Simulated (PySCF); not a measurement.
# C2H5F3Si: runs on many settings

Aim: see how C2H5F3Si (`C[SiH2]C(F)(F)F`) answers to the choice of functional, basis, grid and SCF options.

Computed with PySCF 2.14.0, with density-fitted response routines of our own, on a single molecule in the gas phase. Atoms count from 0, in the outputs and in this text.

## Step 1: The molecule as given

11 atoms, charge 0, multiplicity 1; geometry from: GFN2-xTB.

Bonds of the start (Å): C0–Si1 1.89, Si1–C2 1.95, C2–F3 1.35, C2–F4 1.35, C2–F5 1.35, C0–H6 1.09, C0–H7 1.09, C0–H8 1.09, Si1–H9 1.46, Si1–H10 1.46.

## Step 2: Shielding tensors: CAM-B3LYP/pcSseg-1

Job settings and geometry (Å):

```
{"job": {"kind": "nmr", "xc": "CAM-B3LYP", "basis": "pcSseg-1", "pop": true, "scf": {"guess": "1e", "max_cycle": 71}}, "charge": 0, "multiplicity": 1}
C     -1.474707     0.418525     0.612607
Si    -0.136247    -0.852298     0.206576
C      1.427663     0.208421    -0.280723
F      1.203599     1.008346    -1.345137
F      2.496741    -0.548133    -0.602448
F      1.836279     1.024834     0.713966
H     -1.169351     1.065276     1.433160
H     -1.685916     1.055024    -0.244755
H     -2.402221    -0.066901     0.901279
H      0.313348    -1.649686     1.345777
H     -0.403764    -1.660738    -0.981335
```

Method: GIAO CAM-B3LYP/pcSseg-1 NMR shielding, non-relativistic, gas phase.

Run with:

```console
OMP_NUM_THREADS=1 python probes_run.py task.json out
```

One launch serves the whole session: the jobs run in the order shown.

Log:

```text
final grid: 96016 points
cycle   1  E = -362.0500183899  dE =  1.924e+02  |g| = 2.367e+01  |ddm| = 9.899e+01
cycle   2  E = -528.9347126122  dE = -1.669e+02  |g| = 2.137e+01  |ddm| = 9.903e+01
cycle   3  E = -640.7543773973  dE = -1.118e+02  |g| = 8.923e+00  |ddm| = 1.579e+01
cycle   4  E = -657.8848393271  dE = -1.713e+01  |g| = 5.154e+00  |ddm| = 1.568e+01
cycle   5  E = -655.6188666846  dE =  2.266e+00  |g| = 6.653e+00  |ddm| = 2.632e+01
cycle   6  E = -667.5777625984  dE = -1.196e+01  |g| = 1.785e+00  |ddm| = 2.537e+01
cycle   7  E = -667.9786705082  dE = -4.009e-01  |g| = 9.717e-01  |ddm| = 1.346e+00
cycle   8  E = -668.1094961223  dE = -1.308e-01  |g| = 1.448e-01  |ddm| = 5.097e-01
cycle   9  E = -668.1135443191  dE = -4.048e-03  |g| = 6.126e-02  |ddm| = 1.138e-01
cycle  10  E = -668.1142809611  dE = -7.366e-04  |g| = 2.356e-02  |ddm| = 5.590e-02
cycle  11  E = -668.1143636108  dE = -8.265e-05  |g| = 7.982e-03  |ddm| = 1.915e-02
cycle  12  E = -668.1143745599  dE = -1.095e-05  |g| = 1.484e-03  |ddm| = 5.574e-03
cycle  13  E = -668.1143751104  dE = -5.505e-07  |g| = 2.664e-04  |ddm| = 1.648e-03
cycle  14  E = -668.1143751367  dE = -2.624e-08  |g| = 7.183e-05  |ddm| = 4.743e-04
cycle  15  E = -668.1143751382  dE = -1.548e-09  |g| = 3.050e-05  |ddm| = 1.211e-04
cycle  16  E = -668.1143751384  dE = -1.276e-10  |g| = 1.580e-05  |ddm| = 2.627e-05
converged SCF energy = -668.1143751384

GIAO shielding tensors (ppm)
atom      isotropic    diamagn.    paramagn.     s11        s22        s33       span
  0 C      194.811     252.447     -57.636    192.674    192.892    198.868      6.194
  1 Si     383.604     879.156    -495.552    356.476    377.442    416.896     60.420
  2 C       42.350     247.492    -205.143     37.623     38.650     50.777     13.154
  3 F      247.768     476.122    -228.355    144.877    263.707    334.720    189.843
  4 F      245.863     473.378    -227.515    142.623    261.836    333.132    190.509
  5 F      247.845     475.553    -227.708    144.993    263.790    334.752    189.759
  6 H       31.158      30.485       0.673     26.377     29.059     38.038     11.660
  7 H       31.160      30.890       0.270     26.381     29.061     38.038     11.657
  8 H       31.553      29.039       2.514     26.997     27.930     39.733     12.735
  9 H       27.596      28.650      -1.054     24.348     25.896     32.543      8.195
 10 H       27.593      28.841      -1.247     24.349     25.892     32.539      8.189
```

Wall time 15 s (1 thread of AMD EPYC 7R13, shared host); peak memory 0.63 GiB.

Despite a poor start guess, the SCF converged in 16 cycles.

The references, computed at this level on geometries of the same kind, shield at (ppm): 1H TMS 31.78, 13C TMS 185.1, 29Si TMS 340.9, 19F CFCl3 183.2. Their shielding less the atom's gives the shift. The references are single molecules in the gas phase, so shifts against H2O, NH3, PH3, H3PO4 or CFCl3 are not on the usual liquid scales and can be off by tens of ppm. Atoms listed in one row are averaged.

| atoms | environment | σ (ppm) | δ (ppm) |
| --- | --- | --- | --- |
| C2 | CF3 carbon | 42.3 | 142.7 |
| C0 | methyl carbon bonded to Si | 194.8 | -9.7 |
| H9, H10 | hydrogen on a silicon bonded to 2 C | 27.59 | 4.18 |
| H6, H7, H8 | hydrogen on a methyl carbon bonded to Si | 31.29 | 0.49 |
| Si1 | silicon bonded to 2 C, 2 H | 383.6 | -42.7 |
| F3, F4, F5 | fluorine of a CF3 group | 247.2 | -63.9 |

Charges from the same density, by scheme (e):

| atoms | Mulliken | IAO | Hirshfeld | ESP fit |
| --- | --- | --- | --- | --- |
| C0 | -0.57 | -0.71 | -0.20 | -0.47 |
| Si1 | 0.68 | 0.79 | 0.37 | 0.51 |
| C2 | 0.50 | 0.55 | 0.17 | 0.28 |
| F3, F4, F5 | -0.28 | -0.29 | -0.11 | -0.17 |

Mayer bond orders: C0–Si1 0.98, Si1–C2 0.80, C2–F3 0.98, C2–F4 0.99, C2–F5 0.98.

## Step 3: TDDFT and polarisability: PBE0/def2-SVPD

Same as in step 2 but for these lines:

```diff
@@ -1,2 +1,2 @@
-{"job": {"kind": "nmr", "xc": "CAM-B3LYP", "basis": "pcSseg-1", "pop": true, "scf": {"guess": "1e", "max_cycle": 71}}, "charge": 0, "multiplicity": 1}
+{"job": {"kind": "uv", "xc": "PBE0", "basis": "def2-SVPD", "nstates": 1, "ntriplets": 0, "tda": false, "scf": {"damp": 0.1}}, "charge": 0, "multiplicity": 1}
 C     -1.474707     0.418525     0.612607
```

Level: TDDFT PBE0/def2-SVPD, vertical, gas phase, core orbitals frozen in the response.

Log:

```text
damping 0.10 in the first 6 cycles
final grid: 96016 points
cycle   1  E = -667.2816483649  dE =  5.492e-01  |g| = 7.999e-01  |ddm| = 3.644e+00
cycle   2  E = -667.2374212707  dE =  4.423e-02  |g| = 9.723e-01  |ddm| = 1.285e+00
cycle   3  E = -667.1949188241  dE =  4.250e-02  |g| = 1.078e+00  |ddm| = 1.437e+00
cycle   4  E = -667.0849192590  dE =  1.100e-01  |g| = 1.379e+00  |ddm| = 1.661e+00
cycle   5  E = -667.0102559396  dE =  7.466e-02  |g| = 1.498e+00  |ddm| = 1.930e+00
cycle   6  E = -666.4339729344  dE =  5.763e-01  |g| = 2.437e+00  |ddm| = 2.587e+00
cycle   7  E = -665.9184632167  dE =  5.155e-01  |g| = 2.863e+00  |ddm| = 3.656e+00
cycle   8  E = -667.3979121288  dE = -1.479e+00  |g| = 8.495e-02  |ddm| = 2.331e+00
cycle   9  E = -667.3988835958  dE = -9.715e-04  |g| = 5.366e-02  |ddm| = 1.596e-01
cycle  10  E = -667.3995050293  dE = -6.214e-04  |g| = 9.511e-03  |ddm| = 6.026e-02
cycle  11  E = -667.3995254189  dE = -2.039e-05  |g| = 2.765e-03  |ddm| = 1.396e-02
cycle  12  E = -667.3995268580  dE = -1.439e-06  |g| = 9.578e-04  |ddm| = 3.274e-03
cycle  13  E = -667.3995270133  dE = -1.553e-07  |g| = 2.668e-04  |ddm| = 1.072e-03
cycle  14  E = -667.3995270275  dE = -1.414e-08  |g| = 8.065e-05  |ddm| = 2.983e-04
cycle  15  E = -667.3995270290  dE = -1.533e-09  |g| = 1.571e-05  |ddm| = 1.042e-04
cycle  16  E = -667.3995270291  dE = -5.025e-11  |g| = 7.723e-06  |ddm| = 3.017e-05
converged SCF energy = -667.3995270291

Static polarisability (au): isotropic 54.780, principal 50.398 54.111 59.831

Singlet excitations
state   eV       nm        f      main configurations
  1   8.3292    148.9   0.03386   H->L 0.93
```

It took 15 s on 1 thread of AMD EPYC 7R13, shared host; peak memory 0.72 GiB.

Frontier orbitals and where they lie:

| orbital | eV | atoms |
| --- | --- | --- |
| HOMO−3 | -11.62 | F4 35 %, F5 32 %, F3 32 % |
| HOMO−2 | -10.24 | Si1 36 %, H10 22 %, H9 22 % |
| HOMO−1 | -9.97 | C0 36 %, Si1 29 %, H9 8 % |
| HOMO | -9.35 | C2 23 %, Si1 20 %, F4 15 % |
| LUMO | 0.10 | Si1 34 %, C0 18 %, H10 10 % |
| LUMO+1 | 0.49 | Si1 41 %, H10 13 %, H9 13 % |
| LUMO+2 | 0.97 | Si1 42 %, H9 14 %, H10 14 % |

With each of the 1 states as a Gaussian band of 0.4 eV half-width at 1/e, the curve within the window shown has maxima at 149 nm (ε 1,400) L/(mol cm). Beyond the last state computed it falls off for lack of states. The curve at chosen wavelengths:

nm, ε (L/mol/cm) and a bar:
```
      144        781 ###############
      145        955 ###################
      146       1116 ########################
      147       1246 ###########################
      148       1334 #############################
      149       1370 ##############################
      150       1353 ##############################
      151       1287 ############################
      152       1180 #########################
      153       1044 ######################
      154        894 ##################
      155        741 ##############
      156        596 ##########
      157        465 #######
      158        353 ####
      159        260 ##
      160        187
```

Further results of this job:

| property | computed |
| --- | --- |
| dipole moment (D) | 3.05 |
| polarisability (Å³) | 8.12 |
| HOMO–LUMO gap (eV) | 9.44 |
| −ε(HOMO) (eV) | 9.35 |

## Step 4: Ultraviolet spectrum: PW91/def2-SVPD

Same as in step 3 but for these lines:

```diff
@@ -1,2 +1,2 @@
-{"job": {"kind": "uv", "xc": "PBE0", "basis": "def2-SVPD", "nstates": 1, "ntriplets": 0, "tda": false, "scf": {"damp": 0.1}}, "charge": 0, "multiplicity": 1}
+{"job": {"kind": "uv", "xc": "PW91", "basis": "def2-SVPD", "nstates": 25, "ntriplets": 5, "tda": false}, "charge": 0, "multiplicity": 1}
 C     -1.474707     0.418525     0.612607
```

With the program's defaults for keys left out, this is: TDDFT PW91/def2-SVPD, vertical, gas phase, core orbitals frozen in the response.

Log:

```text
coarse grid: 10160 points
cycle   1  E = -667.5238724092  dE =  5.269e-01  |g| = 8.429e-01  |ddm| = 3.779e+00
cycle   2  E = -667.1740491144  dE =  3.498e-01  |g| = 1.637e+00  |ddm| = 1.812e+00
cycle   3  E = -667.6559361367  dE = -4.819e-01  |g| = 1.006e-01  |ddm| = 1.207e+00
cycle   4  E = -667.6575970598  dE = -1.661e-03  |g| = 5.848e-02  |ddm| = 1.462e-01
cycle   5  E = -667.6583859600  dE = -7.889e-04  |g| = 1.007e-02  |ddm| = 6.262e-02
cycle   6  E = -667.6584141975  dE = -2.824e-05  |g| = 3.343e-03  |ddm| = 1.571e-02
cycle   7  E = -667.6584160492  dE = -1.852e-06  |g| = 1.063e-03  |ddm| = 3.466e-03
final grid: 96016 points
cycle   8  E = -667.7709658862  dE = -3.229e-05  |g| = 1.151e-02  |ddm| = 1.100e-01
cycle   9  E = -667.7709038045  dE =  6.208e-05  |g| = 2.131e-02  |ddm| = 2.435e-02
cycle  10  E = -667.7709920429  dE = -8.824e-05  |g| = 1.235e-03  |ddm| = 1.571e-02
cycle  11  E = -667.7709923027  dE = -2.598e-07  |g| = 4.097e-04  |ddm| = 1.232e-03
cycle  12  E = -667.7709923346  dE = -3.196e-08  |g| = 9.990e-05  |ddm| = 3.820e-04
cycle  13  E = -667.7709923361  dE = -1.514e-09  |g| = 3.245e-05  |ddm| = 9.295e-05
cycle  14  E = -667.7709923364  dE = -2.269e-10  |g| = 7.258e-06  |ddm| = 3.923e-05
converged SCF energy = -667.7709923364

Static polarisability (au): isotropic 57.427, principal 52.423 56.806 63.050

Singlet excitations
state   eV       nm        f      main configurations
  1   7.3066    169.7   0.02212   H->L 0.89, H->L+1 0.09
  2   7.6548    162.0   0.00411   H->L+1 0.86
  3   8.0825    153.4   0.04127   H-1->L 0.72, H->L+2 0.25
  4   8.2059    151.1   0.00068   H-2->L 0.97
  5   8.2504    150.3   0.12842   H->L+2 0.55, H-1->L 0.19, H-1->L+1 0.19
  6   8.3759    148.0   0.03085   H-1->L+1 0.79, H->L+2 0.13
  7   8.4528    146.7   0.00191   H->L+3 0.80, H-2->L+1 0.16
  8   8.6962    142.6   0.00799   H->L+4 0.94
  9   8.6988    142.5   0.03916   H-2->L+1 0.71, H-1->L+3 0.10, H->L+3 0.10
 10   8.8022    140.9   0.00252   H-3->L 0.97
 11   8.9719    138.2   0.11838   H-1->L+2 0.92
 12   9.0218    137.4   0.00080   H->L+6 0.91
 13   9.0531    137.0   0.03022   H-1->L+3 0.64, H-2->L+2 0.21
 14   9.0708    136.7   0.07043   H->L+5 0.92
 15   9.1313    135.8   0.00176   H-3->L+1 0.99
 16   9.2354    134.2   0.00358   H-2->L+2 0.73, H-1->L+3 0.10
 17   9.3551    132.5   0.00402   H-4->L 0.97
 18   9.3586    132.5   0.00610   H-1->L+4 0.36, H-5->L 0.31, H-2->L+3 0.28
 19   9.3995    131.9   0.01791   H-5->L 0.56, H-1->L+4 0.28, H->L+7 0.11
 20   9.4868    130.7   0.05274   H->L+7 0.67
 21   9.6003    129.1   0.10092   H-2->L+3 0.41, H-1->L+4 0.20, H-1->L+7 0.10
 22   9.6541    128.4   0.00285   H->L+8 0.83, H-2->L+4 0.16
 23   9.6873    128.0   0.00073   H-4->L+1 0.83, H-2->L+4 0.11
 24   9.7097    127.7   0.02425   H-2->L+4 0.40, H-4->L+1 0.16, H-1->L+6 0.14
 25   9.7120    127.7   0.02295   H-5->L+1 0.88

Triplet excitations (Tamm-Dancoff, eV): 6.8911 7.3014 7.6101 7.8253 7.8491
```

Run time: 25 s. Hardware: 1 thread of AMD EPYC 7R13, shared host; peak memory 0.52 GiB.

This run: HOMO -7.89 eV, LUMO -0.77 eV; lowest singlet 7.31 eV.

[end of part 1 of 2]
